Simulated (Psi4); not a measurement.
# GeSiH5Cl (SMILES [SiH3][GeH2][Cl]) at HSE06/def2-SVP

What is the vertical singlet–triplet gap of GeSiH5Cl at HSE06/def2-SVP? 

Program for the calculation: Psi4 1.11.

1 further run of the same task is left out (set aside as unsound or not needed). Runs told in other sessions of the task aren't counted.

**1. The system as given**

GeSiH5Cl has 8 atoms, charge 0, and is taken as a singlet. SMILES: `[SiH3][GeH2][Cl]`. The coordinates come from a PBE0-D4/def2-TZVP relaxation.

Bond lengths: Si1–Ge2 2.380 Å, Ge2–Cl3 2.169 Å, Si1–H4 1.487 Å, Si1–H5 1.484 Å, Si1–H6 1.484 Å, Ge2–H7 1.537 Å, Ge2–H8 1.537 Å. Some angles: Si1–Ge2–Cl3 106.5°, Si1–Ge2–H7 114.0°, Si1–Ge2–H8 114.0°, Cl3–Ge2–H7 106.1°, Cl3–Ge2–H8 106.1°, Ge2–Si1–H4 109.5°, Ge2–Si1–H5 108.9°, Ge2–Si1–H6 108.9°, H7–Ge2–H8 109.6°, H4–Si1–H5 109.7°.

**2. The energy at HSE06/def2-SVP**

Input file clgeh5si.json:

```json
{
 "schema_name": "qcschema_input",
 "schema_version": 1,
 "molecule": {
  "schema_name": "qcschema_molecule",
  "schema_version": 2,
  "symbols": ["Si", "Ge", "Cl", "H", "H", "H", "H", "H"],
  "geometry": [-1.63196748, 1.56337042, -0.57164215, 1.3951848, -1.66673844, 0.22374357, 3.70972136, -0.34714269, 3.33763428, -3.29738311, 0.78650401, -2.6972061, -0.28308097, 3.9281737, -1.24514054, -3.1719053, 1.95700037, 1.73892598, 3.21839256, -2.1452171, -1.9864801, 0.23545988, -4.18366467, 1.09452937],
  "molecular_charge": 0,
  "molecular_multiplicity": 1,
  "fix_symmetry": "c1",
  "fix_com": true,
  "fix_orientation": true
 },
 "driver": "energy",
 "model": {
  "method": "hse06",
  "basis": "def2-SVP"
 },
 "keywords": {
  "reference": "rks",
  "puream": true,
  "e_convergence": 1e-09,
  "d_convergence": 1e-08,
  "scf_type": "pk",
  "dft_radial_points": 99,
  "dft_spherical_points": 590,
  "scf_properties": ["LOWDIN_CHARGES", "DIPOLE", "MAYER_INDICES"]
 }
}
```

Run with:

```sh
psi4 --qcschema clgeh5si.json -n 1 --memory 2200MB
```

stdout:

```text
[...]
  Running in c1 symmetry.
[...]
  Nuclear repulsion =  338.365643360099796
[...]
  Multiplicity = 1
[...]
  Nalpha       = 34
  Nbeta        = 34
[...]
    Number of basis functions: 93
[...]
   @RKS iter   1: -2827.29686976463972   -2.03518e+00   2.57652e-02 DIIS/ADIIS
[...]
   @RKS iter  11: -2828.72286163670469   -1.81899e-12   6.32160e-09 DIIS
[...]
    Orbital Energies [Eh]
    ---------------------
    Doubly Occupied:
       1A   -399.079734     2A   -101.651072     3A    -66.241142
       4A    -49.914305     5A    -44.402046     6A    -44.400692
       7A    -44.400604     8A     -9.495654     9A     -7.233310
      10A     -7.226194    11A     -7.226186    12A     -6.299227
      13A     -5.330200    14A     -4.456426    15A     -4.451547
      16A     -4.451406    17A     -3.667243    18A     -3.666518
      19A     -3.666391    20A     -1.250994    21A     -1.247718
      22A     -1.247501    23A     -1.244242    24A     -1.243363
      25A     -0.809440    26A     -0.583136    27A     -0.519392
      28A     -0.379162    29A     -0.377336    30A     -0.354975
      31A     -0.352692    32A     -0.337255    33A     -0.298195
      34A     -0.281357
[...]
  @RKS Final Energy: -2828.72286163670469
   => Energetics <=
    Nuclear Repulsion Energy =            338.3656433600997957
    One-Electron Energy =               -4608.6632853815681301
    Two-Electron Energy =                1540.4244006370001898
    DFT Exchange-Correlation Energy =     -98.8496202522363632
    Empirical Dispersion Energy =           0.0000000000000000
    VV10 Nonlocal Energy =                  0.0000000000000000
    Total Energy =                      -2828.7228616367046925
[...]
 Multipole Moments:
 ------------------------------------------------------------------------------------
     Multipole            Electronic (a.u.)      Nuclear  (a.u.)        Total (a.u.)
 ------------------------------------------------------------------------------------
 L = 1.  Multiply by 2.5417464519 to convert [e a0] to [Debye]
 Dipole X            :        -82.0992736           81.5651151           -0.5341585
 Dipole Y            :         36.8888894          -37.0070736           -0.1181842
 Dipole Z            :        -53.3963706           52.8012155           -0.5951551
 Magnitude           :                                                    0.8083950
[...]
```

The result, in JSON:

```text
{
 "driver": "energy",
 "model": {
  "method": "hse06",
  "basis": "def2-SVP"
 },
 "success": true,
 "return_result": -2828.7228616367047,
 "properties": {
  "calcinfo_nbasis": 93,
  "calcinfo_nmo": 93,
  "calcinfo_nalpha": 34,
  "calcinfo_nbeta": 34,
  "calcinfo_natom": 8,
  "nuclear_repulsion_energy": 338.3656433600998,
  "return_energy": -2828.7228616367047,
  "scf_one_electron_energy": -4608.663285381568,
  "scf_two_electron_energy": 1540.4244006370002,
  "scf_xc_energy": -98.84962025223636,
  "scf_dipole_moment": [-0.5341585274091329, -0.11818417254940528, -0.5951551375426334],
  "scf_total_energy": -2828.7228616367047,
  "scf_iterations": 11
 }
}
```

Wall time 26 s (1 thread of Intel Xeon 6975P-C (Granite Rapids), shared host); peak memory 1.3 GiB.

**3. The triplet: energy and forces at UHSE06/def2-SVP**

Input file clgeh5si.xyz:

```xyz
8
ClGeH5Si
Si    -0.863600     0.827300    -0.302500
Ge     0.738300    -0.882000     0.118400
Cl     1.963100    -0.183700     1.766200
H     -1.744900     0.416200    -1.427300
H     -0.149800     2.078700    -0.658900
H     -1.678500     1.035600     0.920200
H      1.703100    -1.135200    -1.051200
H      0.124600    -2.213900     0.579200
```

Input file calc.py:

```python
import psi4

psi4.set_memory(2200000000)
psi4.set_num_threads(1)
psi4.core.set_output_file('run.log', False)

with open('clgeh5si.xyz') as f:
    atoms = ''.join(f.readlines()[2:])
molecule = psi4.geometry('0 3\n' + atoms + 'symmetry c1')

options = {'basis': 'def2-SVP', 'reference': 'uks', 'puream': True, 'e_convergence': 1e-09, 'd_convergence': 1e-08, 'scf_type': 'pk', 'dft_radial_points': 99, 'dft_spherical_points': 590, 'maxiter': 100}
psi4.set_options(options)

E, wfn = psi4.gradient('hse06', molecule=molecule, return_wfn=True)
psi4.oeprop(wfn, 'MULLIKEN_CHARGES', 'MAYER_INDICES', 'WIBERG_LOWDIN_INDICES', title='HSE06')
print('gradient / Eh bohr^-1')
print(E.np.round(6))
print(f'energy = {wfn.energy():.10f} Eh')
```

Run with:

```sh
python calc.py
```

run.log:

```text
[...]
  Running in c1 symmetry.
[...]
  Nuclear repulsion =  338.365643184902012
[...]
  Multiplicity = 3
[...]
  Nalpha       = 35
  Nbeta        = 33
[...]
    Number of basis functions: 93
[...]
   @UKS iter   1: -2826.90888662109683   -1.64720e+00   2.63468e-02 DIIS/ADIIS
[...]
   @UKS iter  16: -2828.51654683873221   -5.91172e-12   9.58072e-09 DIIS
[...]
   @S^2 Observed:                2.003895072E+00
[...]
  @UKS Final Energy: -2828.51654683873221
   => Energetics <=
    Nuclear Repulsion Energy =            338.3656431849020123
    One-Electron Energy =               -4608.1498078574331885
    Two-Electron Energy =                1540.0877444875245601
    DFT Exchange-Correlation Energy =     -98.8201266537256515
    Empirical Dispersion Energy =           0.0000000000000000
    VV10 Nonlocal Energy =                  0.0000000000000000
    Total Energy =                      -2828.5165468387322107
  UHF NO Occupations:
  HONO-2 :   33  A 1.9990784
  HONO-1 :   34  A 1.0000000
[...]
 Multipole Moments:
 ------------------------------------------------------------------------------------
     Multipole            Electronic (a.u.)      Nuclear  (a.u.)        Total (a.u.)
 ------------------------------------------------------------------------------------
 L = 1.  Multiply by 2.5417464519 to convert [e a0] to [Debye]
 Dipole X            :          6.2376461           -6.5467643           -0.3091182
 Dipole Y            :         -6.5178950            6.7251019            0.2072070
 Dipole Z            :          1.7314804           -1.8936689           -0.1621885
 Magnitude           :                                                    0.4059482
[...]
  -Total Gradient:
     Atom            X                  Y                   Z
    ------   -----------------  -----------------  -----------------
       1        0.007355292852     0.001330763899     0.008035634485
       2        0.019066698454     0.033516925296     0.040631392904
       3       -0.042459297202    -0.020861920806    -0.054912370364
       4        0.010110126730    -0.004774879261     0.006618764118
       5       -0.005950244044    -0.000568684855     0.002543079857
       6        0.001139490332     0.004262605380    -0.004780580195
       7        0.002966555533    -0.008088497885     0.003411655065
       8        0.007771223203    -0.004810673441    -0.001543989489
[...]
  Mulliken Charges: (a.u.)
   Center  Symbol    Alpha    Beta     Spin     Total
       1    SI     7.10397  6.67262  0.43135  0.22341
       2    GE    16.46467 15.57246  0.89221 -0.03714
       3    CL     8.80818  8.28773  0.52045 -0.09590
       4     H     0.56056  0.46988  0.09067 -0.03044
       5     H     0.52262  0.51038  0.01224 -0.03300
       6     H     0.52265  0.51036  0.01229 -0.03302
       7     H     0.50869  0.48826  0.02043  0.00305
       8     H     0.50866  0.48831  0.02035  0.00303
   Total alpha = 35.00000, Total beta = 33.00000, Total charge = -0.00000
[...]
```

On the terminal:

```text
gradient / Eh bohr^-1
[[ 0.007355  0.001331  0.008036]
 [ 0.019067  0.033517  0.040631]
 [-0.042459 -0.020862 -0.054912]
 [ 0.01011  -0.004775  0.006619]
 [-0.00595  -0.000569  0.002543]
 [ 0.001139  0.004263 -0.004781]
 [ 0.002967 -0.008088  0.003412]
 [ 0.007771 -0.004811 -0.001544]]
energy = -2828.5165468387 Eh
```

It took 53 s on 1 thread of Intel Xeon 6975P-C (Granite Rapids), shared host; peak memory 1.3 GiB.

**4. Results**

At HSE06/def2-SVP:

| quantity | value |
| --- | --- |
| singlet: total energy | -2828.72286 Eh |
| singlet: dipole moment | 2.05 D |
| singlet: HOMO energy | -7.66 eV |
| singlet: LUMO energy | -0.85 eV |
| singlet: HOMO–LUMO gap | 6.80 eV |
| triplet: total energy | -2828.51655 Eh |
| triplet: dipole moment | 1.03 D |
| triplet: HOMO energy (highest over α and β) | -2.20 eV |
| triplet: ⟨S²⟩ | 2.004 |
| triplet: largest force on an atom | 3.727 eV/Å |
| vertical energy of the triplet above the singlet | 5.614 eV |

What this shows: At this shape the triplet lies 5.61 eV (542 kJ/mol) above the singlet. Mulliken charges (triplet) run from -0.10 on Cl3 to +0.22 on Si1; they depend strongly on the basis.
